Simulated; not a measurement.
# YB: a trial structure relaxed

Aim: relax YB from this start, hexagonal BN type (P6_3/mmc, No. 194), and see where it ends.

Method: DFT PBE, scalar-relativistic, plane waves, PAW.

1 further run of the same task is left out (it didn't finish).

### 1 The starting structure

The structure is hexagonal, space group P6_3/mmc (No. 194). Conventional cell: a = 3.377 Å, b = 3.377 Å, c = 8.985 Å, α = 90.00°, β = 90.00°, γ = 120.00°. Y (site symmetry -6m2) has 3 B at 1.95 Å as nearest neighbours. B (site symmetry -6m2) is surrounded by 3 Y at 1.95 Å.

As a file:

```xyz
4
Lattice="3.3773 0.0000 0.0000 -1.6887 2.9249 0.0000 0.0000 0.0000 8.9845" Properties=species:S:1:pos:R:3 pbc="T T T"
Y     0.0000    1.9499    2.2461
Y     1.6887    0.9750    6.7384
B     0.0000    1.9499    6.7384
B     1.6887    0.9750    2.2461
```

### 2 A first look at the start

The input, input.yaml:

```yaml
crystal:
  lattice:
    - [3.3773422986, 0.0, 0.0]
    - [-1.6886711493, 2.9248642278, 0.0]
    - [0.0, 0.0, 8.9845155958]
  atoms:
    - { symbol: "Y", position: [0.3333333333, 0.6666666667, 0.25] }
    - { symbol: "Y", position: [0.6666666667, 0.3333333333, 0.75] }
    - { symbol: B, position: [0.3333333333, 0.6666666667, 0.75] }
    - { symbol: B, position: [0.6666666667, 0.3333333333, 0.25] }
basis:
  ecutwfc: 420
kpoints:
  mp_grid: { grid: [6, 6, 2] }
hamiltonian:
  xc: pbe
scf:
  occupations: { method: gaussian, width: 0.1 }
  lower_state_search: "off"
output:
  forces: true
  stress: true
  eigenvalues: true
```

The run is started by

```
$ dft run input.yaml --threads 1 --pin off --max-ram 2560MiB --backend cpu --events-out ev --progress --plain --runs-dir out
```

The program printed, shortened:

```text
Warning: RAYON_NUM_THREADS=1 ignored (pool sized by the plan → 1); use --threads N
[...]
Pseudopotentials: kind: paw
Pseudopotential: Y, paw, valence charge 11, recommended cutoff 420 eV (normal), Y.paw
Pseudopotential: B, paw, valence charge 3, recommended cutoff 420 eV (normal), B.paw
Functional definition: PBE
[...]
Crystal: 4 atoms, lattice volume = 88.751 Å³
Basis set: ecut = 420 eV, 1747 PW (Γ), exchange–correlation on 48×48×128 points (8 copies of the dense FFT grid, shifted against one another)
Bands: 18, of which v1, the nominal top of the filled ones, is band 14 counted from 1 (13 counted from 0)
Symmetry: 24 space group operations
Space group: P63/mmc (ITA 194), of the structure as read, at distance tolerance 4.5e-5 Å
[...]
E sigma→0 (E₀):  -7997.399922 eV
Entropy (-TS):   -0.004103 eV (-1.026 meV/atom)
Fermi energy:    6.372573 eV
[...]
--- Forces (eV/Å), atoms counted from 1 ---
  atom   1  Y     -0.00000000     0.00000000     0.00000000
  atom   2  Y     -0.00000000    -0.00000000     0.00000000
  atom   3  B      0.00000000    -0.00000000     0.00000000
  atom   4  B      0.00000000     0.00000000     0.00000000
[...]
--- Stress (GPa, compression-positive) ---
       62.325460       0.000000       0.000000
        0.000000      62.325460       0.000000
        0.000000       0.000000      -4.315307
  P = ⅓ Tr σ = 40.1119 GPa (401.119 kbar)
--- Band table (eV; the first three rows and the last of 14) ---
  k-point 0: bands = ["-34.1046", "-34.1039", "-14.2571", "-14.2291", "-14.2124", "-14.2124", "-14.2117", "-14.2117", "0.4113", "0.6478", "4.9336", "4.9336", "4.9423", "4.9423", "5.6502", "6.8139", "7.6791", "10.6137"]
[...]
```

It took 3 s on 1 thread of Intel Xeon Platinum 8488C (Sapphire Rapids), shared host; peak memory 0.36 GiB.

Read-out: pressure 40.1 GPa, largest force 0.00 eV/Å, gap on this mesh none (metal). With stress or forces this large, a rough relaxation on a coarse mesh goes ahead of the careful one.

(Continued in part 2 of 4.)
